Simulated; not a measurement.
**CaH4: relaxation of cell and atoms with PBE**

The system is CaH4.

```
CELL_PARAMETERS angstrom
4.16798 0.00000 0.00000
0.00000 4.16798 0.00000
0.00000 0.00000 4.16798
ATOMIC_POSITIONS crystal
Ca 0.00000 0.00000 0.00000
H 0.50000 0.00000 0.00000
H 0.00000 0.50000 0.00000
H 0.00000 0.00000 0.50000
H 0.50000 0.50000 0.50000
```

The cell was built by a generator and needn't be a form met in nature.

```yaml
Program: an electronic-structure code
Task: relaxation of cell and atoms
Functional: PBE
Potentials_or_basis: built-in PAW
Cutoff: "420 eV (not typed: the program's choice for these potentials)"
k_mesh: 5 × 5 × 5
Occupations: fermi-dirac, width 0.05 eV
Spin: no spin polarisation
Target_pressure: 5 GPa
Target_pressure_GPa: 5
```

```yaml
Relaxed_volume: 12.26 Å³/atom
Relaxed_cell: a = 3.942 Å, b = 3.942 Å, c = 3.942 Å, α = 90.00°, β = 90.00°, γ = 90.00°
Space_group_after_relaxing_to_0.05_Å: Pm-3m (No. 221)
Energy_change_on_relaxing_the_enthalpy_is_what_falls: +31.8 meV/atom
Ionic_steps: 7
Pressure_after_relaxing: 5.0 GPa
Band_gap_on_the_k_mesh: none (metal or under the smearing width)
```

Step by step:
| step | energy change (eV) | largest force (eV/Å) | volume (Å³) |
| --- | --- | --- | --- |
| 1 | 0.0000 | 0.0000 | 72.41 |
| 2 | 0.1261 | 0.0000 | 62.24 |
| 3 | 0.1560 | 0.0000 | 61.21 |
| 4 | 0.1514 | 0.0000 | 61.36 |
| 5 | 0.1562 | 0.0000 | 61.36 |
| 6 | 0.1589 | 0.0000 | 61.28 |
| 7 | 0.1590 | 0.0000 | 61.28 |

Final structure:
```
Ca H
1.0
     3.94242    0.00000    0.00000
     0.00000    3.94242    0.00000
     0.00000    0.00000    3.94242
Ca H
1 4
Direct
  0.00000 0.00000 0.00000
  0.50000 0.00000 0.00000
  0.00000 0.50000 0.00000
  0.00000 0.00000 0.50000
  0.50000 0.50000 0.50000
```

Levels at points of the mesh, in eV from the Fermi level:
```
           k point  band 3  band 4  band 5  band 6  band 7  band 8  band 9  band 10  band 11  band 12
(0.00, 0.00, 0.00)  -18.87  -18.87   -4.36   -1.14   -1.14    1.24    7.52     7.52     7.52     8.62
```

Wall time 3.2 s on 2 threads of Arm Neoverse V1 (shared host), peak memory 0.29 GiB.

Caveat: the volume moved by over 15 %; the plane-wave basis is chosen anew once the cell has moved, so the energies of steps on either side of that aren't comparable.
